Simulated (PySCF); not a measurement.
# doublet [AsH3]+: levels of theory compared

Aim: a comparison of 6 runs (UHF/3-21G, UB3LYP/6-31G*, UB2PLYP/cc-pVTZ, UB3LYP/cc-pVTZ, UBLYP/cc-pVTZ, UM06-2X/cc-pVTZ) of doublet [AsH3]+. The job is set up through a Python script.

Program for the calculation: PySCF 2.14.0.

4 further runs of the same task are left out: 4 set aside as unsound or not needed. Runs told in other sessions of the task aren't counted.

## (1) Starting point

The species is [AsH3]+ (4 atoms), meant as a doublet with charge +1. SMILES of the parent species: `[AsH3]`. The coordinates come from a PBE0-D4/def2-TZVP relaxation. That shape belongs to the parent species and isn't relaxed for this state.

Bond lengths: As1–H2 1.522 Å, As1–H3 1.522 Å, As1–H4 1.522 Å. Angles: H2–As1–H3 92.0°, H2–As1–H4 92.0°, H3–As1–H4 92.0°.

## (2) A single-point energy at UHF/3-21G (run 1)

Input file input.py:

```python
from pyscf import gto

mol = gto.M(
    atom='''
As    -0.215800     0.487600    -0.346000
H      0.349900     0.630300     1.059400
H     -1.068000    -0.705500     0.061100
H      0.933900    -0.412500    -0.774500
''',
    verbose=3,
    charge=1,
    max_memory=1860,
    basis='3-21g',
    spin=1,
)

mf = mol.UHF()
mf.conv_tol = 1e-10
mf.kernel()
if not mf.converged:
    mf = mf.newton().run(mf.mo_coeff, mf.mo_occ)

e_final = mf.e_tot
print('E(%s) = %.9f' % ('HF', e_final))
```

On the command line:

```sh
$ OMP_NUM_THREADS=1 python input.py
```

The log of the run:

```text
converged SCF energy = -2224.7804194047  <S^2> = 0.75235626  2S+1 = 2.0023549
E(HF) = -2224.780419405
```

It took 0.64 s on 1 thread of Arm Neoverse V2, shared host; peak memory 0.12 GiB.

## (3) A single-point energy at UB3LYP/6-31G(d) (spherical functions) (run 2)

Input file input.xyz:

```xyz
4

As    -0.215800     0.487600    -0.346000
H      0.349900     0.630300     1.059400
H     -1.068000    -0.705500     0.061100
H      0.933900    -0.412500    -0.774500
```

Input file calc.py:

```python
from pyscf import gto, dft

mol = gto.Mole()
mol.atom = 'input.xyz'
mol.verbose = 3
mol.max_memory = 1860
mol.spin = 1
mol.charge = 1
mol.basis = '6-31g*'
mol.build()

mf = dft.UKS(mol, xc='b3lyp')
mf.conv_tol = 1e-10
mf.grids.level = 5
mf.kernel()
if not mf.converged:
    mf = mf.newton().run(mf.mo_coeff, mf.mo_occ)

e_final = mf.e_tot
print('E = %.10f Eh' % e_final)
```

On the command line:

```sh
$ OMP_NUM_THREADS=1 python calc.py
```

The log of the run:

```text
WARN: HOMO -0.306437036241289 >= LUMO -0.306437036241274

converged SCF energy = -2237.02715904303  <S^2> = 0.75104148  2S+1 = 2.0010412
E = -2237.0271590430 Eh
```

Wall time 5.4 s (1 thread of Arm Neoverse V2, shared host); peak memory 0.25 GiB.

## (4) A single-point energy at UB2PLYP/cc-pVTZ (run 3)

Input file input.py:

```python
from pyscf import gto, dft, mp

mol = gto.M(
    atom='''
As      -0.215800       0.487600      -0.346000
H        0.349900       0.630300       1.059400
H       -1.068000      -0.705500       0.061100
H        0.933900      -0.412500      -0.774500
''',
    charge=1,
    spin=1,
    basis='cc-pvtz',
    max_memory=1860,
    verbose=4,
)

mf = dft.UKS(mol, xc='0.53*HF + 0.47*B88, 0.73*LYP')
mf.conv_tol = 1e-10
mf.grids.level = 5
mf.kernel()
if not mf.converged:
    mf = mf.newton().run(mf.mo_coeff, mf.mo_occ)

pt = mp.MP2(mf, frozen=9).run()
e_tot = mf.e_tot + 0.27 * pt.e_corr
print('PT2 part  %.8f' % (0.27 * pt.e_corr))
print(f'total energy: {e_tot:.8f} hartree')
```

On the command line:

```sh
$ OMP_NUM_THREADS=1 python input.py
```

The log of the run:

```text
PySCF version 2.14.0

[... 100 lines left out ...]
converged SCF energy = -2236.86049797841  <S^2> = 0.7529615  2S+1 = 2.0029593
[... 1 line left out ...]
******** <class 'pyscf.mp.ump2.UMP2'> ********
nocc = (np.int64(9), np.int64(8)), nmo = (76, 76)
frozen orbitals 9
E(UMP2) = -2237.10417324108  E_corr = -0.243675262672724
E(SCS-UMP2) = -2237.10268401568  E_corr = -0.242186037265218
E_corr(same-spin) = -0.057951089933136
E_corr(oppo-spin) = -0.185724172739588
PT2 part  -0.06579232
total energy: -2236.92629030 hartree
```

Wall time 14 s (1 thread of Arm Neoverse V2, shared host); peak memory 0.42 GiB.

Runs 4 to 5 aren't shown in full; the table further down has their settings and results.

## (5) A single-point energy at UM06-2X/cc-pVTZ (run 6)

Input file calc.py:

```python
from pyscf import gto, dft

mol = gto.M(
    atom='''
As    -0.407803     0.921430    -0.653845
H      0.661215     1.191094     2.001976
H     -2.018228    -1.333202     0.115462
H      1.764815    -0.779512    -1.463593
''',
    max_memory=1860,
    verbose=3,
    spin=1,
    unit='bohr',
    basis='cc-pvtz',
    charge=1,
)

mf = dft.UKS(mol)
mf.xc = 'm06-2x'
mf.conv_tol = 1e-10
mf.grids.level = 5
mf.kernel()
if not mf.converged:
    mf = mf.newton().run(mf.mo_coeff, mf.mo_occ)

energy = mf.e_tot
print('E = %.10f Eh' % energy)
```

On the command line:

```sh
$ OMP_NUM_THREADS=1 python calc.py
```

The log of the run:

```text
converged SCF energy = -2237.32858722033  <S^2> = 0.75287944  2S+1 = 2.0028774
E = -2237.3285872203 Eh
```

Wall time 29 s (1 thread of Arm Neoverse V2, shared host); peak memory 0.45 GiB.

## (6) All runs side by side

```tsv
run	level	integration grid	frozen core orbitals	energy (Eh)	HOMO energy (eV)	LUMO energy (eV)	⟨S²⟩	wall time
1	UHF/3-21G	–	–	-2224.780419	-20.10	-8.72	0.752	0.64 s
2	UB3LYP/6-31G* (spherical functions)	5	–	-2237.027159	-16.70	-13.45	0.751	5.4 s
3	UB2PLYP/cc-pVTZ	5	9	-2236.926290	-18.11	-11.49	0.753	14 s
4	UB3LYP/cc-pVTZ	5	–	-2237.365919	-16.66	-13.42	0.752	13 s
5	UBLYP/cc-pVTZ	5	–	-2237.364079	-15.47	-14.15	0.751	12 s
6	UM06-2X/cc-pVTZ	5	–	-2237.328587	-18.12	-11.98	0.753	29 s
```

## (7) What came out

```
                                 quantity           value
                      run 6: total energy  -2237.32859 Eh
run 6: HOMO energy (highest over α and β)       -18.12 eV
 run 6: LUMO energy (lowest over α and β)       -11.98 eV
                              run 6: ⟨S²⟩           0.753
```

**Reading.** Totals of different functionals can't be ranked against each other. All runs together took 75 s, the longest 29 s.
